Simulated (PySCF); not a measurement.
**[IrS2]+: relaxation and vibrations of the triplet**

Aim: relax [IrS2]+ as a triplet from a hand-made side-on geometry, check by its vibrations whether the end is a minimum, and collect its spectrum and constants.

Method: PBE, basis Ir def2-SVP with ECP60, S def2-SVP, scalar-relativistic core potentials, no spin–orbit coupling, density fitting; program: PySCF 2.14.0.

## Step 1: Starting geometry

3 atoms, charge 1, spin multiplicity 3.

Bond lengths: Ir1–S2 2.295 Å, Ir1–S3 2.295 Å, S2–S3 2.000 Å. Angles: S2–Ir1–S3 51.7°, Ir1–S2–S3 64.2°, Ir1–S3–S2 64.2°.

```xyz
3
charge 1 multiplicity 3
Ir    0.0000    0.0000    0.0000
S     1.0000    0.0000    2.0657
S    -1.0000    0.0000    2.0657
```

## Step 2: The SCF at the typed geometry

One driver script runs all steps and calls PySCF; scf.py shows how it sets up the SCF of each step. The optimiser is the driver's own. After this first run the driver tries any further starts and a stability analysis.

scf.py

```python
from pyscf import gto, scf, dft
mol = gto.M(atom='''
Ir     0.000000     0.000000     0.000000
S      1.000000     0.000000     2.065678
S     -1.000000     0.000000     2.065678''',
    basis={'Ir': 'def2-SVP', 'S': 'def2-SVP'},
    ecp={'Ir': 'def2-SVP'},
    charge=1, spin=2)
mf = dft.UKS(mol, xc='PBE')
mf.grids.atom_grid = (50, 194)
aux = {'Ir': 'def2-universal-JKFIT', 'S': 'def2-universal-JKFIT'}
mf = mf.density_fit(auxbasis=aux)
mf.conv_tol = 1e-08
mf.diis_space = 10
mf.max_cycle = 60
mf.init_guess = 'minao'
mf.verbose = 4
mf.kernel()
```

The run is started by

```
$ OMP_NUM_THREADS=2 python axn.py task.json out
```

What it wrote:

```text
init E= -888.803444519694
[... the frontier-level lines of each cycle are left out ...]
cycle= 1 E= -898.582230946604  delta_E= -9.78  |g|= 1.43  |ddm|= 5.72
cycle= 2 E= -883.616630295981  delta_E=   15  |g|= 3.91  |ddm|= 6.87
cycle= 3 E= -899.660825072882  delta_E=  -16  |g|= 0.639  |ddm|= 6.38
cycle= 4 E= -899.704279416048  delta_E= -0.0435  |g|= 0.474  |ddm|= 1.43
cycle= 5 E= -899.859219136923  delta_E= -0.155  |g|= 0.0843  |ddm|= 1.28
cycle= 6 E= -899.862303212109  delta_E= -0.00308  |g|= 0.0484  |ddm|= 0.153
cycle= 7 E= -899.863536259965  delta_E= -0.00123  |g|= 0.0139  |ddm|= 0.067
cycle= 8 E= -899.863632509256  delta_E= -9.62e-05  |g|= 0.00566  |ddm|= 0.0156
cycle= 9 E= -899.863648836546  delta_E= -1.63e-05  |g|= 0.00108  |ddm|= 0.00768
cycle= 10 E= -899.863649405144  delta_E= -5.69e-07  |g|= 0.000201  |ddm|= 0.0014
cycle= 11 E= -899.86364942206  delta_E= -1.69e-08  |g|= 0.000149  |ddm|= 0.000553
cycle= 12 E= -899.863649435846  delta_E= -1.38e-08  |g|= 2.44e-05  |ddm|= 0.000281
cycle= 13 E= -899.863649436396  delta_E= -5.5e-10  |g|= 4.99e-06  |ddm|= 7.86e-05
Extra cycle  E= -899.863649436346  delta_E= 5.02e-11  |g|= 1.11e-05  |ddm|= 2.31e-05
converged SCF energy = -899.863649436346  <S^2> = 2.0105758  2S+1 = 3.0070423
```

This step, with its further starts and checks, needed 42 s of wall time on 2 threads of Intel Xeon at 2.70GHz, shared host.

The starts that the driver tried:

| start | energy (Eh) |
| --- | --- |
| the minimal-basis guess | -899.863649 |
| a thermally smeared density | -899.863649 |
| a smeared PBE density | -899.863649 |

The first run landed in a state that is too high. Following the other starts and the instabilities gains 2.0 kJ/mol (-899.86441 Eh), and the work goes on from there.

## Step 3: Relaxing the triplet from the side-on start

The program finds C2v symmetry in the start, which this walk keeps. Threshold on the gradient: 0.0003 Eh/bohr, with a further test on the energy change.

scf.py: that of step 2 with these lines changed.

```diff
@@ -3,3 +3,3 @@
-Ir     0.000000     0.000000     0.000000
-S      1.000000     0.000000     2.065678
-S     -1.000000     0.000000     2.065678''',
+Ir     0.000000     0.000000    -0.514147
+S      1.000000     0.000000     1.551531
+S     -1.000000     0.000000     1.551531''',
@@ -16 +15,0 @@
-mf.init_guess = 'minao'
```

The optimiser's trace:

| step | energy (Eh) | change (kJ/mol) | largest symmetric gradient (Eh/bohr) |
| --- | --- | --- | --- |
| 0 | -899.864414 | 0.00 | 0.01454 |
| 1 | -899.866471 | -5.40 | 0.02986 |
| 2 | -899.869156 | -12.45 | 0.01015 |
| 3 | -899.869452 | -13.23 | 0.00193 |
| 4 | -899.869458 | -13.24 | 0.00024 |
| 5 | -899.869459 | -13.24 | 0.00004 |

The walk took 25 s.

Geometry (Å) and forces (eV/Å) at some steps:

```
step 0
Ir   0.000   0.000  -0.514   0.000  -0.002   0.748
S    1.000   0.000   1.552   0.520   0.001  -0.374
S   -1.000   0.000   1.552  -0.520   0.001  -0.374
step 1
Ir   0.000   0.000  -0.494   0.000   0.000   1.536
S    1.015   0.000   1.541   0.514   0.000  -0.768
S   -1.015   0.000   1.541  -0.514   0.000  -0.768
step 3
Ir   0.000   0.000  -0.436   0.000   0.000  -0.099
S    1.042   0.000   1.512   0.047   0.000   0.050
S   -1.042   0.000   1.512  -0.047   0.000   0.049
step 5
Ir   0.000   0.000  -0.438   0.000   0.000   0.001
S    1.043   0.000   1.513   0.002   0.000   0.000
S   -1.043   0.000   1.513  -0.002   0.000   0.000
```

It settles in C2v symmetry, 13.2 kJ/mol below the start, after 5 steps: Ir–S 2.213 Å (×2), S–S 2.086 Å; Ir–S–S 61.9° (×2), S–Ir–S 56.3°.

## Step 4: Vibrations and properties at this point

The point is checked on the finer grid, and tightened if its gradient asks for it. The Hessian and the dipole derivatives come from central differences of analytic gradients, with steps of 0.02 bohr.

scf.py: that of step 3 with these lines changed.

```diff
@@ -3,3 +3,3 @@
-Ir     0.000000     0.000000    -0.514147
-S      1.000000     0.000000     1.551531
-S     -1.000000     0.000000     1.551531''',
+Ir     0.000000     0.000000    -0.485402
+S      1.043365     0.000000     1.465455
+S     -1.043365     0.000000     1.465455''',
@@ -10 +10 @@
-mf.grids.atom_grid = (50, 194)
+mf.grids.atom_grid = (75, 302)
@@ -13 +13 @@
-mf.conv_tol = 1e-08
+mf.conv_tol = 1e-10
```

The driver hands on the density of the step before, so the log starts near convergence.

SCF at the final geometry:

```text
init E= -899.869474429858
[... the frontier-level lines of each cycle are left out ...]
cycle= 1 E= -899.869474427676  delta_E= 2.18e-09  |g|= 6.4e-05  |ddm|= 7.09e-05
cycle= 2 E= -899.869474339828  delta_E= 8.78e-08  |g|= 0.000406  |ddm|= 0.000447
cycle= 3 E= -899.869474429907  delta_E= -9.01e-08  |g|= 3.92e-06  |ddm|= 0.000386
cycle= 4 E= -899.869474429915  delta_E= -7.96e-12  |g|= 1.84e-06  |ddm|= 5.84e-06
Extra cycle  E= -899.869474429889  delta_E= 2.61e-11  |g|= 6.33e-06  |ddm|= 1.04e-05
converged SCF energy = -899.869474429889  <S^2> = 2.007349  2S+1 = 3.0048953
```

The whole step took 51 s.

Geometry: C2v; Ir–S 2.212 Å (×2), S–S 2.087 Å; Ir–S–S 61.9° (×2), S–Ir–S 56.3°.

Harmonic modes (main isotopes):

```tsv
symmetry	ω (cm⁻¹)	IR (km/mol)	μ (u)
b2	313	0.0	33.91
a1	347	0.7	38.81
a1	547	0.2	33.01
```

No imaginary mode, so this is a minimum.

Properties at this point:

```
Dipole moment about the centre of mass                          : 0.84 D
Highest occupied level                                          : -11.48 eV
Lowest empty level                                              : -11.28 eV
Rotational constants                                            : 0.2422, 0.09222, 0.06679 cm⁻¹
Zero-point energy                                               : 7.2 kJ/mol
Principal polarisabilities                                      : 39.9, 58.1, 62.3 bohr³
Principal traceless quadrupole moments about the centre of mass : -10.83, 0.16, 10.67 D Å
Entropy at 298.15 K and 1 bar (electronic part: spin only)      : 305.1 J/(mol K)
Heat capacity Cp at 298.15 K                                    : 51.6 J/(mol K)
Enthalpy at 298.15 K above 0 K                                  : 12.44 kJ/mol
Rotational symmetry number                                      : 2
Spin squared ⟨S²⟩                                               : 2.007
```

Charges (e) and bond orders:

```json
{"atom": "Ir1", "Mulliken": "0.50", "Löwdin": "-0.03", "polar tensor": "0.63", "spin (Mulliken)": "1.16", "Mayer order to Ir1": "–"}
{"atom": "S2,3", "Mulliken": "0.25", "Löwdin": "0.52", "polar tensor": "0.18", "spin (Mulliken)": "0.42", "Mayer order to Ir1": "1.40"}
```

Outer orbital energies (eV). α occupied: -16.25, -16.01, -15.37, -13.49, -12.66, -12.64, -12.24, -11.48; empty: -10.54, -9.52, -8.09, -5.04. β occupied: -22.32, -16.64, -16.10, -15.15, -15.01, -12.61, -12.24, -11.78; empty: -11.28, -10.48, -10.24, -9.12.

Mulliken populations on Ir1 (outside its core potential): s 2.63, p 6.08, d 7.78, f 0.02.

## Step 5: Results

| quantity | value |
| --- | --- |
| minimum | triplet, C2v |
| geometry | Ir–S 2.212 Å (×2), S–S 2.087 Å; Ir–S–S 61.9° (×2), S–Ir–S 56.3° |
| wavenumbers (cm⁻¹) | 313 (b2), 347 (a1), 547 (a1) |
| dipole moment (centre of mass) | 0.84 D |
| highest occupied, lowest empty level (either spin) | -11.48, -11.28 eV |
| polar-tensor charge of Ir1 | +0.63 e |
| zero-point energy | 7.2 kJ/mol |
| entropy at 298.15 K | 305.1 J/(mol K) |
| ⟨S²⟩ | 2.007 |

**Reading.** The molecule stays C2v, as typed, and the end point is a minimum. Most of the spin sits on Ir1 (Mulliken spin 1.16, against 2 for the whole molecule). The first SCF alone would have been 2 kJ/mol too high. Other starts or spin states, not run here, may lie lower. One determinant may miss the lowest occupation of an open d or f shell. A two-component treatment could change these values noticeably.

The search up to here took 2 min.
